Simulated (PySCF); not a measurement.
# Ra at other levels of theory

Starting from one script, swap the method and compare what comes out for Ra.

The runs use PySCF 2.14.0; method and basis as typed in the scripts.

### 1 The atom

Ra: 1 atom, charge 0, spin multiplicity 1.

### 2 Base script

Contents of input.py:

```python
from pyscf import gto, scf, mp

mol = gto.M(
    atom='Ra 0 0 0',
    basis='jorge-dzp-dkh',
    charge=0,
    spin=0,
    verbose=4,
)
mf = scf.UHF(mol)
mf = mf.sfx2c1e()
mf.kernel()
mp.MP2(mf, frozen=34).kernel()
mf.dip_moment()
print('orbital energies (hartree):', [e[max(0, n-3):n+3].round(4) for e, n in zip(mf.mo_energy, mol.nelec)])
```

Run with:

```console
> python input.py
```

Output:

```text
PySCF version 2.14.0

[INPUT] verbose = 4
[INPUT] num. atoms = 1
[INPUT] num. electrons = 88
[INPUT] charge = 0
[INPUT] spin (= nelec alpha-beta = 2S) = 0
[INPUT] symmetry False subgroup None
[INPUT] Mole.unit = angstrom
[INPUT] Symbol           X                Y                Z      unit          X                Y                Z       unit  Magmom
[INPUT]  1 Ra     0.000000000000   0.000000000000   0.000000000000 AA    0.000000000000   0.000000000000   0.000000000000 Bohr   0.0

nuclear repulsion = 0
number of shells = 20
number of NR pGTOs = 143
number of NR cGTOs = 54
basis = jorge-dzp-dkh
ecp = {}

******** <class 'pyscf.x2c.sfx2c1e.sfX2C1eUHF'> ********
method = sfX2C1eUHF
initial guess = minao
damping factor = 0
level_shift factor = 0
DIIS = <class 'pyscf.scf.diis.CDIIS'>
diis_start_cycle = 1
diis_space = 8
diis_damp = 0
SCF conv_tol = 1e-09
SCF conv_tol_grad = None
SCF max_cycles = 50
direct_scf = True
direct_scf_tol = 1e-13
number electrons alpha = 44  beta = 44

******** <class 'pyscf.x2c.sfx2c1e.SpinFreeX2CHelper'> ********
approx = 1e
xuncontract = 1
Set gradient conv threshold to 3.16228e-05
init E= -24955.6869266247
[... the frontier-level lines of each cycle are left out ...]
cycle= 1 E= -24961.8185655374  delta_E= -6.13  |g|= 0.187  |ddm|= 0.731
cycle= 2 E= -24961.8255334193  delta_E= -0.00697  |g|= 0.0184  |ddm|= 1.26
cycle= 3 E= -24961.8256865443  delta_E= -0.000153  |g|= 0.00197  |ddm|= 0.055
cycle= 4 E= -24961.8256921034  delta_E= -5.56e-06  |g|= 0.000477  |ddm|= 0.0399
cycle= 5 E= -24961.8256924611  delta_E= -3.58e-07  |g|= 1.27e-05  |ddm|= 0.0113
cycle= 6 E= -24961.8256924611  delta_E= -5.82e-11  |g|= 2.62e-07  |ddm|= 4.25e-05
Extra cycle  E= -24961.8256924612  delta_E= -2.18e-11  |g|= 4.2e-08  |ddm|= 1.79e-06
converged SCF energy = -24961.8256924612  <S^2> = -1.4210855e-14  2S+1 = 1

******** <class 'pyscf.mp.ump2.UMP2'> ********
nocc = (np.int64(10), np.int64(10)), nmo = (20, 20)
frozen orbitals 34
E(UMP2) = -24961.8816526606  E_corr = -0.0559601993992965
E(SCS-UMP2) = -24961.8771377739  E_corr = -0.0514453127798014
E_corr(same-spin) = -0.0181233767300244
E_corr(oppo-spin) = -0.0378368226692721
Dipole moment(X, Y, Z, Debye): -0.00000,  0.00000,  0.00000
orbital energies (hartree): [array([-0.8333, -0.8333, -0.1584,  0.1599,  0.1599,  0.1599]), array([-0.8333, -0.8333, -0.1584,  0.1599,  0.1599,  0.1599])]
```

Wall time 1.4 s (1 thread, shared host).

Base result: E(SCF) = -24961.825692 Eh, 6 cycles, E(MP2) − E(SCF) = -0.05596 Eh.

### 3 Population analysis

Run 1 changes step after the SCF: mp2 → analyze.

Contents of input.py:

```python
from pyscf import gto, scf

mol = gto.M(
    atom='Ra 0 0 0',
    basis='jorge-dzp-dkh',
    charge=0,
    spin=0,
    verbose=4,
)
mf = scf.UHF(mol)
mf = mf.sfx2c1e()
mf.kernel()
mf.analyze()
print('orbital energies (hartree):', [e[max(0, n-3):n+3].round(4) for e, n in zip(mf.mo_energy, mol.nelec)])
```

Run with:

```console
> python input.py
```

Output:

```text
PySCF version 2.14.0

[INPUT] verbose = 4
[INPUT] num. atoms = 1
[INPUT] num. electrons = 88
[INPUT] charge = 0
[INPUT] spin (= nelec alpha-beta = 2S) = 0
[INPUT] symmetry False subgroup None
[INPUT] Mole.unit = angstrom
[INPUT] Symbol           X                Y                Z      unit          X                Y                Z       unit  Magmom
[INPUT]  1 Ra     0.000000000000   0.000000000000   0.000000000000 AA    0.000000000000   0.000000000000   0.000000000000 Bohr   0.0

nuclear repulsion = 0
number of shells = 20
number of NR pGTOs = 143
number of NR cGTOs = 54
basis = jorge-dzp-dkh
ecp = {}

******** <class 'pyscf.x2c.sfx2c1e.sfX2C1eUHF'> ********
method = sfX2C1eUHF
initial guess = minao
damping factor = 0
level_shift factor = 0
DIIS = <class 'pyscf.scf.diis.CDIIS'>
diis_start_cycle = 1
diis_space = 8
diis_damp = 0
SCF conv_tol = 1e-09
SCF conv_tol_grad = None
SCF max_cycles = 50
direct_scf = True
direct_scf_tol = 1e-13
number electrons alpha = 44  beta = 44

******** <class 'pyscf.x2c.sfx2c1e.SpinFreeX2CHelper'> ********
approx = 1e
xuncontract = 1
Set gradient conv threshold to 3.16228e-05
init E= -24955.6869266247
[... the frontier-level lines of each cycle are left out ...]
cycle= 1 E= -24961.8185655374  delta_E= -6.13  |g|= 0.187  |ddm|= 0.731
cycle= 2 E= -24961.8255334193  delta_E= -0.00697  |g|= 0.0184  |ddm|= 1.26
cycle= 3 E= -24961.8256865443  delta_E= -0.000153  |g|= 0.00197  |ddm|= 0.055
cycle= 4 E= -24961.8256921034  delta_E= -5.56e-06  |g|= 0.000477  |ddm|= 0.0399
cycle= 5 E= -24961.8256924611  delta_E= -3.58e-07  |g|= 1.27e-05  |ddm|= 0.0113
cycle= 6 E= -24961.8256924611  delta_E= -5.82e-11  |g|= 2.62e-07  |ddm|= 4.25e-05
Extra cycle  E= -24961.8256924612  delta_E= -2.18e-11  |g|= 4.2e-08  |ddm|= 1.79e-06
converged SCF energy = -24961.8256924612  <S^2> = -1.4210855e-14  2S+1 = 1
**** SCF Summaries ****
Total Energy =                      -24961.825692461155995
Nuclear Repulsion Energy =               0.000000000000000
One-electron Energy =               -33932.499006066653237
Two-electron Energy =                 8970.673313605497242
Two-electron Coulomb Energy =         9410.921723565776119
DFT Exchange-Correlation Energy =     -440.248409960278877
**** MO energy ****
                             alpha | beta                alpha | beta
MO #1   energy= -3845.17732840888  | -3845.17732840888  occ= 1 | 1
MO #2   energy= -712.687919701415  | -712.687919701415  occ= 1 | 1
MO #3   energy= -605.531756829109  | -605.531756829109  occ= 1 | 1
MO #4   energy= -605.531756829108  | -605.531756829108  occ= 1 | 1
MO #5   energy= -605.531756829102  | -605.531756829102  occ= 1 | 1
MO #6   energy= -180.147319138374  | -180.147319138374  occ= 1 | 1
MO #7   energy= -148.995213096694  | -148.995213096694  occ= 1 | 1
MO #8   energy= -148.995213096685  | -148.995213096685  occ= 1 | 1
MO #9   energy= -148.995213096664  | -148.995213096664  occ= 1 | 1
MO #10  energy= -118.879872583554  | -118.879872583554  occ= 1 | 1
MO #11  energy= -118.879872583548  | -118.879872583548  occ= 1 | 1
MO #12  energy= -118.879872583544  | -118.879872583544  occ= 1 | 1
MO #13  energy= -118.879872583544  | -118.879872583544  occ= 1 | 1
MO #14  energy= -118.879872583526  | -118.879872583526  occ= 1 | 1
MO #15  energy= -45.8945455160606  | -45.8945455160606  occ= 1 | 1
MO #16  energy= -35.4616615514358  | -35.4616615514358  occ= 1 | 1
MO #17  energy= -35.461661551423   | -35.461661551423   occ= 1 | 1
MO #18  energy= -35.4616615514105  | -35.4616615514105  occ= 1 | 1
MO #19  energy= -23.5538478253025  | -23.5538478253025  occ= 1 | 1
MO #20  energy= -23.5538478252923  | -23.5538478252923  occ= 1 | 1
MO #21  energy= -23.5538478252836  | -23.5538478252836  occ= 1 | 1
MO #22  energy= -23.553847825283   | -23.553847825283   occ= 1 | 1
MO #23  energy= -23.5538478252744  | -23.5538478252744  occ= 1 | 1
MO #24  energy= -11.4178207840799  | -11.4178207840799  occ= 1 | 1
MO #25  energy= -11.4178207840309  | -11.4178207840309  occ= 1 | 1
MO #26  energy= -11.4178207840255  | -11.4178207840255  occ= 1 | 1
MO #27  energy= -11.4178207840233  | -11.4178207840233  occ= 1 | 1
MO #28  energy= -11.4178207840185  | -11.4178207840185  occ= 1 | 1
MO #29  energy= -11.4178207840141  | -11.4178207840141  occ= 1 | 1
MO #30  energy= -11.4178207839844  | -11.4178207839844  occ= 1 | 1
MO #31  energy= -9.81991647825043  | -9.81991647825043  occ= 1 | 1
MO #32  energy= -6.88846019594609  | -6.88846019594609  occ= 1 | 1
MO #33  energy= -6.88846019589024  | -6.88846019589024  occ= 1 | 1
MO #34  energy= -6.88846019588148  | -6.88846019588148  occ= 1 | 1
MO #35  energy= -2.98655921806532  | -2.98655921806532  occ= 1 | 1
MO #36  energy= -2.98655921805843  | -2.98655921805843  occ= 1 | 1
MO #37  energy= -2.98655921805773  | -2.98655921805773  occ= 1 | 1
MO #38  energy= -2.9865592180458   | -2.9865592180458   occ= 1 | 1
MO #39  energy= -2.98655921803841  | -2.98655921803841  occ= 1 | 1
MO #40  energy= -1.53331995613771  | -1.53331995613771  occ= 1 | 1
MO #41  energy= -0.833325149067021 | -0.833325149067021 occ= 1 | 1
MO #42  energy= -0.833325149057776 | -0.833325149057776 occ= 1 | 1
MO #43  energy= -0.83332514903936  | -0.83332514903936  occ= 1 | 1
MO #44  energy= -0.158448490747969 | -0.158448490747969 occ= 1 | 1
MO #45  energy= 0.159860682028968  | 0.159860682028968  occ= 0 | 0
MO #46  energy= 0.159860682032575  | 0.159860682032575  occ= 0 | 0
MO #47  energy= 0.159860682041215  | 0.159860682041215  occ= 0 | 0
MO #48  energy= 0.159860682042917  | 0.159860682042917  occ= 0 | 0
MO #49  energy= 0.159860682048274  | 0.159860682048274  occ= 0 | 0
MO #50  energy= 0.478002044690704  | 0.478002044690704  occ= 0 | 0
MO #51  energy= 0.580477146804668  | 0.580477146804668  occ= 0 | 0
MO #52  energy= 0.580477146821821  | 0.580477146821821  occ= 0 | 0
MO #53  energy= 0.580477146833193  | 0.580477146833193  occ= 0 | 0
MO #54  energy= 3268.88262043001   | 3268.88262043001   occ= 0 | 0

To work with the spin densities directly, `use mulliken_meta_spin()` only printing them here.

 ** Mulliken spin pop alpha/beta on meta-lowdin orthogonal AOs **
 ** Mulliken Spin Density (per AO)  **
spin_pop of  0 Ra 1s        0.00000
spin_pop of  0 Ra 2s        0.00000
spin_pop of  0 Ra 3s        0.00000
spin_pop of  0 Ra 4s        0.00000
spin_pop of  0 Ra 5s        0.00000
spin_pop of  0 Ra 6s        0.00000
spin_pop of  0 Ra 7s        0.00000
spin_pop of  0 Ra 8s        0.00000
spin_pop of  0 Ra 9s        0.00000
spin_pop of  0 Ra 2px       0.00000
spin_pop of  0 Ra 2py       0.00000
spin_pop of  0 Ra 2pz       0.00000
spin_pop of  0 Ra 3px       0.00000
spin_pop of  0 Ra 3py       0.00000
spin_pop of  0 Ra 3pz       0.00000
spin_pop of  0 Ra 4px       0.00000
spin_pop of  0 Ra 4py       0.00000
spin_pop of  0 Ra 4pz       0.00000
spin_pop of  0 Ra 5px       0.00000
spin_pop of  0 Ra 5py       0.00000
spin_pop of  0 Ra 5pz       0.00000
spin_pop of  0 Ra 6px       0.00000
spin_pop of  0 Ra 6py       0.00000
spin_pop of  0 Ra 6pz       0.00000
spin_pop of  0 Ra 7px       0.00000
spin_pop of  0 Ra 7py       0.00000
spin_pop of  0 Ra 7pz       0.00000
spin_pop of  0 Ra 3dxy      0.00000
spin_pop of  0 Ra 3dyz      0.00000
spin_pop of  0 Ra 3dz^2     0.00000
spin_pop of  0 Ra 3dxz      0.00000
spin_pop of  0 Ra 3dx2-y2    0.00000
spin_pop of  0 Ra 4dxy      0.00000
spin_pop of  0 Ra 4dyz      0.00000
spin_pop of  0 Ra 4dz^2     0.00000
spin_pop of  0 Ra 4dxz      0.00000
spin_pop of  0 Ra 4dx2-y2    0.00000
spin_pop of  0 Ra 5dxy      0.00000
spin_pop of  0 Ra 5dyz      0.00000
spin_pop of  0 Ra 5dz^2     0.00000
spin_pop of  0 Ra 5dxz      0.00000
spin_pop of  0 Ra 5dx2-y2    0.00000
spin_pop of  0 Ra 6dxy      0.00000
spin_pop of  0 Ra 6dyz      0.00000
spin_pop of  0 Ra 6dz^2     0.00000
spin_pop of  0 Ra 6dxz      0.00000
spin_pop of  0 Ra 6dx2-y2    0.00000
spin_pop of  0 Ra 4f-3      0.00000
spin_pop of  0 Ra 4f-2      0.00000
spin_pop of  0 Ra 4f-1      0.00000
spin_pop of  0 Ra 4f+0      0.00000
spin_pop of  0 Ra 4f+1      0.00000
spin_pop of  0 Ra 4f+2      0.00000
spin_pop of  0 Ra 4f+3      0.00000
 ** Mulliken Spin Density (per atom)  **
spin density of  0 Ra =      0.00000
 ** Mulliken pop alpha/beta on meta-lowdin orthogonal AOs **
 ** Mulliken pop       alpha | beta **
pop of  0 Ra 1s        1.00000 | 1.00000
pop of  0 Ra 2s        0.99995 | 0.99995
pop of  0 Ra 3s        0.99998 | 0.99998
pop of  0 Ra 4s        1.00000 | 1.00000
pop of  0 Ra 5s        0.99992 | 0.99992
pop of  0 Ra 6s        0.99973 | 0.99973
pop of  0 Ra 7s        0.99356 | 0.99356
pop of  0 Ra 8s        0.00357 | 0.00357
pop of  0 Ra 9s        0.00328 | 0.00328
pop of  0 Ra 2px       1.00000 | 1.00000
pop of  0 Ra 2py       1.00000 | 1.00000
pop of  0 Ra 2pz       1.00000 | 1.00000
pop of  0 Ra 3px       1.00000 | 1.00000
pop of  0 Ra 3py       1.00000 | 1.00000
pop of  0 Ra 3pz       1.00000 | 1.00000
pop of  0 Ra 4px       1.00000 | 1.00000
pop of  0 Ra 4py       1.00000 | 1.00000
pop of  0 Ra 4pz       1.00000 | 1.00000
pop of  0 Ra 5px       1.00000 | 1.00000
pop of  0 Ra 5py       1.00000 | 1.00000
pop of  0 Ra 5pz       1.00000 | 1.00000
pop of  0 Ra 6px       0.99992 | 0.99992
pop of  0 Ra 6py       0.99992 | 0.99992
pop of  0 Ra 6pz       0.99992 | 0.99992
pop of  0 Ra 7px       0.00008 | 0.00008
pop of  0 Ra 7py       0.00008 | 0.00008
pop of  0 Ra 7pz       0.00008 | 0.00008
pop of  0 Ra 3dxy      1.00000 | 1.00000
pop of  0 Ra 3dyz      1.00000 | 1.00000
pop of  0 Ra 3dz^2     1.00000 | 1.00000
pop of  0 Ra 3dxz      1.00000 | 1.00000
pop of  0 Ra 3dx2-y2    1.00000 | 1.00000
pop of  0 Ra 4dxy      1.00000 | 1.00000
pop of  0 Ra 4dyz      1.00000 | 1.00000
pop of  0 Ra 4dz^2     1.00000 | 1.00000
pop of  0 Ra 4dxz      1.00000 | 1.00000
pop of  0 Ra 4dx2-y2    1.00000 | 1.00000
pop of  0 Ra 5dxy      0.99999 | 0.99999
pop of  0 Ra 5dyz      0.99999 | 0.99999
pop of  0 Ra 5dz^2     0.99999 | 0.99999
pop of  0 Ra 5dxz      0.99999 | 0.99999
pop of  0 Ra 5dx2-y2    0.99999 | 0.99999
pop of  0 Ra 6dxy      0.00001 | 0.00001
pop of  0 Ra 6dyz      0.00001 | 0.00001
pop of  0 Ra 6dz^2     0.00001 | 0.00001
pop of  0 Ra 6dxz      0.00001 | 0.00001
pop of  0 Ra 6dx2-y2    0.00001 | 0.00001
pop of  0 Ra 4f-3      1.00000 | 1.00000
pop of  0 Ra 4f-2      1.00000 | 1.00000
pop of  0 Ra 4f-1      1.00000 | 1.00000
pop of  0 Ra 4f+0      1.00000 | 1.00000
pop of  0 Ra 4f+1      1.00000 | 1.00000
pop of  0 Ra 4f+2      1.00000 | 1.00000
pop of  0 Ra 4f+3      1.00000 | 1.00000
In total            44.00000 | 44.00000
 ** Mulliken atomic charges   ( Nelec_alpha | Nelec_beta ) **
charge of  0Ra =      0.00000  (    44.00000     44.00000 )
Dipole moment(X, Y, Z, Debye): -0.00000,  0.00000,  0.00000
orbital energies (hartree): [array([-0.8333, -0.8333, -0.1584,  0.1599,  0.1599,  0.1599]), array([-0.8333, -0.8333, -0.1584,  0.1599,  0.1599,  0.1599])]
```

It took 1.4 s on 1 thread, shared host.

Outcome: E(SCF) = -24961.825692 Eh (no change), 6 cycles.

(Part 1 of 4 ends here.)
